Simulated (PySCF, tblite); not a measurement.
# C₆H₅F₃Se: geometry, infrared bands and NMR shifts

What infrared bands and NMR shifts should C₆H₅F₃Se (`C#C[C@@H]1C[Se][C@H]1C(F)(F)F`) show?

The runs use tblite 0.8.0 and PySCF 2.14.0, with density-fitted response routines of our own; the level of theory stands in each step. All values are computed, except where a source is named. Atoms are numbered from 0 throughout.

## Step 1: The starting structure

15 atoms, charge 0, multiplicity 1; geometry from: force field or distance geometry start.

Bonds of the start (Å): C0–C1 1.19, C1–C2 1.49, C2–C3 1.54, C3–Se4 1.94, Se4–C5 1.95, C5–C6 1.53, C6–F7 1.38, C6–F8 1.39, C6–F9 1.39, C5–C2 1.52, C0–H10 1.07, C2–H11 1.11, C3–H12 1.10, C3–H13 1.11, C5–H14 1.10.

## Step 2: Geometry optimisation with GFN2-xTB

The job: settings as JSON, then the geometry in Å.

```
{"job": {"kind": "relax", "xc": "GFN2-xTB", "basis": "xTB"}, "charge": 0, "multiplicity": 1}
C     -2.371200    -1.132000    -1.265700
C     -1.575400    -0.584000    -0.563000
C     -0.572900     0.066900     0.319700
C     -0.653800     1.600300     0.210200
Se     1.148400     1.837500    -0.467100
C      0.842800    -0.071100    -0.223600
C      1.830400    -0.671300     0.785400
F      3.114300    -0.641200     0.266900
F      1.821900     0.033500     1.978300
F      1.477600    -1.989500     1.048900
H     -3.093000    -1.605300    -1.891300
H     -0.701000    -0.277700     1.368900
H     -1.416100     1.969100    -0.493500
H     -0.756600     2.065200     1.215200
H      0.900200    -0.592400    -1.196100
```

Command:

```
> OMP_NUM_THREADS=1 python probes_run.py task.json out
```

The driver reads the jobs from task.json and runs them one after another.

Standard output:

```text
step      E/eV     max force
  0    -889.22291    1.943
  1    -889.38238    2.896
  2    -889.36903    4.017
  3    -889.48851    0.394
  4    -889.49919    0.264
  5    -889.51301    0.217
  6    -889.51663    0.218
  7    -889.52295    0.156
  8    -889.52451    0.111
  9    -889.52556    0.079
 10    -889.52611    0.057
 11    -889.52652    0.055
 12    -889.52669    0.031
 13    -889.52678    0.022
 14    -889.52683    0.019
 15    -889.52689    0.022
 16    -889.52696    0.026
 17    -889.52702    0.021
 18    -889.52706    0.019
 19    -889.52710    0.019
 20    -889.52715    0.020
 21    -889.52720    0.020
 22    -889.52725    0.022
 23    -889.52731    0.018
 24    -889.52735    0.018
 25    -889.52739    0.015
 26    -889.52742    0.015
 27    -889.52745    0.012
 28    -889.52747    0.014
 29    -889.52749    0.014
 30    -889.52752    0.016
 31    -889.52755    0.020
 32    -889.52759    0.017
 33    -889.52763    0.018
 34    -889.52768    0.020
 35    -889.52776    0.029
 36    -889.52789    0.043
 37    -889.52810    0.049
 38    -889.52837    0.053
 39    -889.52864    0.054
 40    -889.52890    0.042
 41    -889.52914    0.046
 42    -889.52935    0.041
 43    -889.52952    0.049
 44    -889.52960    0.048
 45    -889.52972    0.032
 46    -889.52980    0.025
 47    -889.52991    0.026
 48    -889.53000    0.033
 49    -889.53012    0.030
 50    -889.53027    0.034
 51    -889.53045    0.038
 52    -889.53053    0.052
 53    -889.53079    0.034
 54    -889.53092    0.028
 55    -889.53128    0.050
 56    -889.53149    0.063
 57    -889.53216    0.073
 58    -889.53271    0.069
 59    -889.53312    0.096
 60    -889.53372    0.084
 61    -889.53412    0.058
 62    -889.53496    0.065
 63    -889.53542    0.055
 64    -889.53612    0.060
 65    -889.53699    0.058
 66    -889.53794    0.067
 67    -889.53898    0.063
 68    -889.53945    0.106
 69    -889.54005    0.048
 70    -889.54032    0.035
 71    -889.54059    0.025
 72    -889.54082    0.040
 73    -889.54110    0.025
 74    -889.54129    0.027
 75    -889.54142    0.024
 76    -889.54152    0.020
 77    -889.54163    0.018
 78    -889.54171    0.024
 79    -889.54181    0.037
 80    -889.54195    0.045
 81    -889.54217    0.041
 82    -889.54249    0.037
 83    -889.54286    0.043
 84    -889.54316    0.052
 85    -889.54333    0.044
 86    -889.54343    0.031
 87    -889.54354    0.023
 88    -889.54365    0.031
 89    -889.54373    0.028
 90    -889.54377    0.013
 91    -889.54379    0.010
```

Relaxation path: (not every step is listed) (the energy doesn't fall at every step)

| step | energy from step 0 (eV) | largest force (eV/Å) |
| --- | --- | --- |
| 0 | 0.0000 | 1.9429 |
| 1 | -0.1595 | 2.8962 |
| 2 | -0.1461 | 4.0171 |
| 3 | -0.2656 | 0.3938 |
| 4 | -0.2763 | 0.2639 |
| 5 | -0.2901 | 0.2167 |
| 6 | -0.2937 | 0.2179 |
| 7 | -0.3000 | 0.1556 |
| 8 | -0.3016 | 0.1107 |
| 15 | -0.3040 | 0.0218 |
| 22 | -0.3043 | 0.0218 |
| 29 | -0.3046 | 0.0139 |
| 36 | -0.3050 | 0.0430 |
| 43 | -0.3066 | 0.0488 |
| 50 | -0.3074 | 0.0337 |
| 57 | -0.3093 | 0.0734 |
| 64 | -0.3132 | 0.0596 |
| 71 | -0.3177 | 0.0248 |
| 78 | -0.3188 | 0.0238 |
| 85 | -0.3204 | 0.0440 |
| 86 | -0.3205 | 0.0309 |
| 87 | -0.3206 | 0.0227 |
| 88 | -0.3207 | 0.0309 |
| 89 | -0.3208 | 0.0281 |
| 90 | -0.3209 | 0.0131 |
| 91 | -0.3209 | 0.0096 |

Distances of close pairs at the start and the end, largest changes first:

| bond | before (Å) | after (Å) | change (Å) |
| --- | --- | --- | --- |
| C3–Se4 | 1.940 | 1.989 | +0.049 |
| C6–F8 | 1.386 | 1.340 | -0.046 |
| C6–F9 | 1.390 | 1.345 | -0.045 |
| C6–F7 | 1.385 | 1.342 | -0.043 |
| C1–C2 | 1.486 | 1.445 | -0.041 |
| Se4–C5 | 1.948 | 1.988 | +0.040 |
| C5–C6 | 1.534 | 1.505 | -0.029 |
| C3–H13 | 1.112 | 1.087 | -0.025 |

The end geometry stands in the next job.

## Step 3: Infrared spectrum with GFN2-xTB

The job: settings as JSON, then the geometry in Å.

```
{"job": {"kind": "ir", "xc": "GFN2-xTB", "basis": "xTB"}, "charge": 0, "multiplicity": 1}
C     -2.311884    -1.240824    -1.044806
C     -1.531464    -0.604653    -0.397750
C     -0.570089     0.194784     0.326260
C     -0.711850     1.711796     0.109864
Se     1.254687     1.980332    -0.019903
C      0.879483     0.033597    -0.170123
C      1.779141    -0.814860     0.687214
F      3.062724    -0.703796     0.312506
F      1.725383    -0.478333     1.982668
F      1.468694    -2.121296     0.619669
H     -3.005687    -1.811700    -1.586211
H     -0.626491    -0.045416     1.393060
H     -1.188979     1.959707    -0.837496
H     -1.181369     2.258883     0.923787
H      0.953287    -0.310231    -1.205548
```

Standard output:

```text
mode    cm-1     km/mol
  1      35.8      0.03
  2      46.0      0.97
  3      95.8      1.68
  4     131.9      0.80
  5     141.4      1.64
  6     224.9      1.32
  7     275.5      7.06
  8     305.9      3.66
  9     369.3      1.23
 10     420.7      4.33
 11     466.6      1.81
 12     475.0      3.42
 13     509.0      8.52
 14     590.2     17.38
 15     625.5     24.51
 16     665.5     15.53
 17     669.6     26.93
 18     709.2     14.22
 19     793.4      6.00
 20     866.4     16.83
 21     921.7      6.76
 22    1021.2    226.70
 23    1032.7     54.17
 24    1056.2    130.80
 25    1068.7      9.30
 26    1086.8     54.61
 27    1099.3     22.01
 28    1141.8     12.37
 29    1179.6    162.79
 30    1204.7     70.71
 31    1254.2     13.44
 32    1307.4     15.95
 33    1426.1      3.44
 34    2287.0      0.91
 35    2940.4      2.77
 36    2948.0     10.70
 37    2989.8      9.37
 38    3009.6     11.81
 39    3398.2     11.07
```

The strongest bands and the atoms that carry them (share of the mass-weighted mode):

| cm⁻¹ | km/mol | atoms |
| --- | --- | --- |
| 626 | 24.5 | C3 39 % |
| 670 | 26.9 | H10 64 % |
| 1021 | 226.7 | C6 47 %, H14 22 %, F9 14 % |
| 1033 | 54.2 | H14 29 %, H13 15 %, C6 13 %, C2 11 % |
| 1056 | 130.8 | C6 49 %, F7 12 % |
| 1087 | 54.6 | H12 33 %, C2 27 %, C6 11 % |
| 1180 | 162.8 | C6 59 %, H14 26 % |
| 1205 | 70.7 | H11 41 %, C6 17 %, H14 16 %, C5 15 % |

## Step 4: Nuclear shieldings: PBE0/pcSseg-1

Same as in step 3 but for these lines:

```diff
@@ -1,2 +1,2 @@
-{"job": {"kind": "ir", "xc": "GFN2-xTB", "basis": "xTB"}, "charge": 0, "multiplicity": 1}
+{"job": {"kind": "nmr", "xc": "PBE0", "basis": "pcSseg-1"}, "charge": 0, "multiplicity": 1}
 C     -2.311884    -1.240824    -1.044806
```

Level: GIAO PBE0/pcSseg-1 NMR shielding, non-relativistic, gas phase.

Standard output:

```text
coarse grid: 66672 points
cycle   1  E = -2931.3517048586  dE =  6.482e-01  |g| = 1.110e+00  |ddm| = 4.036e+00
cycle   2  E = -2931.2172159830  dE =  1.345e-01  |g| = 1.383e+00  |ddm| = 1.395e+00
cycle   3  E = -2931.4979801720  dE = -2.808e-01  |g| = 2.113e-01  |ddm| = 8.893e-01
cycle   4  E = -2931.5031615280  dE = -5.181e-03  |g| = 1.034e-01  |ddm| = 2.231e-01
cycle   5  E = -2931.5052678097  dE = -2.106e-03  |g| = 3.879e-02  |ddm| = 1.208e-01
cycle   6  E = -2931.5056091181  dE = -3.413e-04  |g| = 7.823e-03  |ddm| = 3.245e-02
cycle   7  E = -2931.5056237628  dE = -1.464e-05  |g| = 2.156e-03  |ddm| = 9.388e-03
cycle   8  E = -2931.5056249219  dE = -1.159e-06  |g| = 5.284e-04  |ddm| = 2.853e-03
final grid: 142000 points
cycle   9  E = -2931.5056461481  dE = -1.011e-08  |g| = 6.643e-04  |ddm| = 4.623e-03
cycle  10  E = -2931.5056460497  dE =  9.837e-08  |g| = 9.232e-04  |ddm| = 1.478e-03
cycle  11  E = -2931.5056462479  dE = -1.982e-07  |g| = 1.055e-04  |ddm| = 9.941e-04
cycle  12  E = -2931.5056462505  dE = -2.595e-09  |g| = 1.546e-05  |ddm| = 1.219e-04
cycle  13  E = -2931.5056462505  dE = -3.774e-11  |g| = 8.972e-06  |ddm| = 2.001e-05
converged SCF energy = -2931.5056462505

GIAO shielding tensors (ppm)
atom      isotropic    diamagn.    paramagn.     s11        s22        s33       span
  0 C      104.679     256.989    -152.311     39.970     42.004    232.062    192.091
  1 C       97.641     258.458    -160.817     -5.701     -1.946    300.570    306.271
  2 C      155.934     243.212     -87.278    129.268    164.521    174.012     44.743
  3 C      157.714     246.811     -89.097    137.624    149.851    185.667     48.043
  4 Se    1479.665    2997.429   -1517.764    641.628   1446.026   2351.342   1709.713
  5 C      137.110     246.801    -109.691    116.783    134.871    159.677     42.894
  6 C       51.662     241.601    -189.940     46.751     51.493     56.741      9.990
  7 F      258.221     469.947    -211.726    176.141    256.923    341.600    165.458
  8 F      261.140     472.882    -211.742    182.065    265.693    335.661    153.597
  9 F      257.923     473.342    -215.419    172.647    260.991    340.131    167.484
 10 H       29.670      33.707      -4.037     24.730     24.820     39.461     14.731
 11 H       27.656      27.718      -0.062     24.796     28.111     30.062      5.267
 12 H       28.181      28.624      -0.442     24.335     26.415     33.792      9.457
 13 H       28.663      28.257       0.406     24.293     25.841     35.855     11.562
 14 H       27.421      29.031      -1.610     24.416     27.243     30.602      6.186
```

Wall time 54 s (1 thread of Arm Neoverse V1, shared host); peak memory 1.1 GiB.

Shifts follow as δ = σ(reference) − σ, with reference shieldings (ppm) from runs at the same level and on the same kind of geometry: 1H TMS 31.72, 13C TMS 186.9, 19F CFCl3 170.9, 77Se Me2Se 1758. The references are single molecules in the gas phase, so shifts against H2O, NH3, PH3, H3PO4 or CFCl3 are not on the usual liquid scales and can be off by tens of ppm. Atoms listed in one row are averaged.

| atoms | environment | σ (ppm) | δ (ppm) |
| --- | --- | --- | --- |
| C6 | CF3 carbon | 51.7 | 135.3 |
| C1 | alkyne carbon | 97.6 | 89.3 |
| C0 | terminal alkyne carbon | 104.7 | 82.2 |
| C5 | sp3 CH bonded to Se | 137.1 | 49.8 |
| C2 | propargylic sp3 CH | 155.9 | 31.0 |
| C3 | sp3 CH2 bonded to Se | 157.7 | 29.2 |
| H14 | hydrogen on an sp3 CH bonded to Se | 27.42 | 4.30 |
| H11 | hydrogen on a propargylic sp3 CH | 27.66 | 4.06 |
| H12 | hydrogen on an sp3 CH2 bonded to Se | 28.18 | 3.54 |
| H13 | hydrogen on an sp3 CH2 bonded to Se | 28.66 | 3.05 |
| H10 | hydrogen on a terminal alkyne carbon | 29.67 | 2.05 |
| Se4 | selenium bonded to 2 C, in a 4-membered ring | 1480 | 279 |
| F7, F8, F9 | fluorine of a CF3 group | 259.1 | -88.1 |

The run also stored atomic charges by several schemes (e):

| atoms | Mulliken | IAO | Hirshfeld | ESP fit |
| --- | --- | --- | --- | --- |
| C0 | -0.37 | -0.23 | -0.11 | -0.49 |
| C1 | 0.34 | -0.04 | -0.04 | 0.16 |
| C2 | -0.27 | -0.12 | -0.02 | -0.22 |
| C3 | -0.14 | -0.34 | -0.07 | -0.11 |
| Se4 | -0.03 | 0.13 | 0.05 | -0.04 |
| C5 | -0.37 | -0.25 | -0.07 | -0.38 |
| C6 | 0.90 | 0.80 | 0.25 | 0.57 |
| F7, F8, F9 | -0.27 | -0.28 | -0.09 | -0.18 |

Mayer bond orders: C0–C1 2.51, C1–C2 0.96, C2–C3 0.97, C3–Se4 1.02, Se4–C5 1.04, C5–C6 0.93, C6–F7 1.00, C6–F8 1.01, C6–F9 1.00, C5–C2 0.89.

Ring of atoms C2, C3, Se4, C5: NICS(0) -4.9, NICS(1) -0.8, NICS(1)zz 7.4 ppm (means of both faces).

The fields below are evaluated on a grid from the run's orbitals.

Frontier orbitals at PBE0/pcSseg-1, with the share of their density that lies nearest to each atom:

| orbital | energy (eV) | lies on |
| --- | --- | --- |
| HOMO | -6.77 | Se4 82 % |
| LUMO | -1.26 | Se4 48 %; C3, C5 about 13 % each |

ELF in a plane through or near 6 of the atoms.

Ten even steps from ' ' (0.00) to '@' (0.99):
```
                                                        
                                                        
                  ....                                  
              ..==****==::      ::..                    
              ==##%%%%##==....==##++..                  
            ..**%%@@@@%%**==++##%%**::                  
              ==%%@@@@%%******..::**==..                
                ..==**++::::**++====::                  
                    ..--::==++%%%%::                    
                ..::--==**%%::==**++------::..          
        ..::::::--::####**%%****@@==++%%##++--          
        ::==----::**==++::----****%%::%%##**--..        
        ..::....==##**::      --**##%%..::##**::        
              ::##++**%%--    ::**%%##==%%@@@@##..      
              ==%%%%%%##--    ..==******@@@@@@@@..      
              ::==++==--..      ..::::::**@@%%++        
                  ..                      ::::          
                                                        
                                                        
                                                        
```
The map spans 11.7 Å across and 9.9 Å up, centred on the molecule. Atoms in the plane (x, y in Å): C0 (2.5, -1.5), C1 (1.5, -0.7), C2 (0.5, 0.2), C3 (0.8, 1.7), C6 (-1.9, -0.7), F9 (-1.7, -2.0).

log10 of the density (e/Å³) in the same plane.

Ten even steps from '0' (-4.0) to '9' (1.5):
```
0000000000000000000000000000
0000000011221111100000000000
0000000123333222221100000000
0000001234444444443210000000
0000012345555555554321000000
0000012455666667765431000000
0000013456666678875432000000
0000013445666677765432100000
0000234455566677765433210000
0001345566667779766544321000
0002456677777777777655432000
0002456679766666798765432100
0002345677765445677876543100
0000234579975434567777643100
0000024578865333456666643100
0000002456554222344455432000
0000001234432001223333321000
0000000001100000011111100000
0000000000000000000000000000
0000000000000000000000000000
```
The map spans 11.7 Å across and 9.9 Å up, centred on the molecule. Atoms in the plane (x, y in Å): C0 (2.5, -1.5), C1 (1.5, -0.7), C2 (0.5, 0.2), C3 (0.8, 1.7), C6 (-1.9, -0.7), F9 (-1.7, -2.0).

On the surface of density 0.002 e/bohr³ the electrostatic potential runs from -0.77 V near F8 to 1.59 V near H10.

## Step 5: Summary of results

```
                                                                 quantity                                    value
                                strongest single infrared mode (GFN2-xTB)                    1021 cm⁻¹, 227 km/mol
                                             zero-point energy (GFN2-xTB)                            58.3 kcal/mol
                                   13C shifts against TMS (PBE0/pcSseg-1)  135.3, 89.3, 82.2, 49.8, 31.0, 29.2 ppm
                                    1H shifts against TMS (PBE0/pcSseg-1)         4.30, 4.06, 3.54, 3.05, 2.05 ppm
                                77Se shifts against Me2Se (PBE0/pcSseg-1)                                  279 ppm
19F shifts against CFCl3 (PBE0/pcSseg-1, means over atoms taken as alike)                                -88.1 ppm
                                    surface potential, least and greatest                       -0.77 V and 1.59 V
```

What this shows: Over 91 steps the energy fell by 0.321 eV; of the close pairs, C3–Se4 changed most, 1.940 to 1.989 Å. No mode is imaginary among the 39: a minimum at this level. The strongest single mode, at 1021 cm⁻¹, is carried by C6, H14, F9. GFN2-xTB is a fitted tight-binding method: band positions and strengths are rough. Its intensities can rank the bands wrongly. At PBE0/pcSseg-1: The widest tensor belongs to Se4: span 1710 ppm, with a paramagnetic part of -1518 ppm. At PBE0/pcSseg-1, counted by nearest atom on the grid, the HOMO lies on Se4 82 %, the LUMO on Se4 48 %; C3, C5 about 13 % each. Spin-orbit coupling is left out, which matters for shieldings and couplings at and beside the heavy atoms.
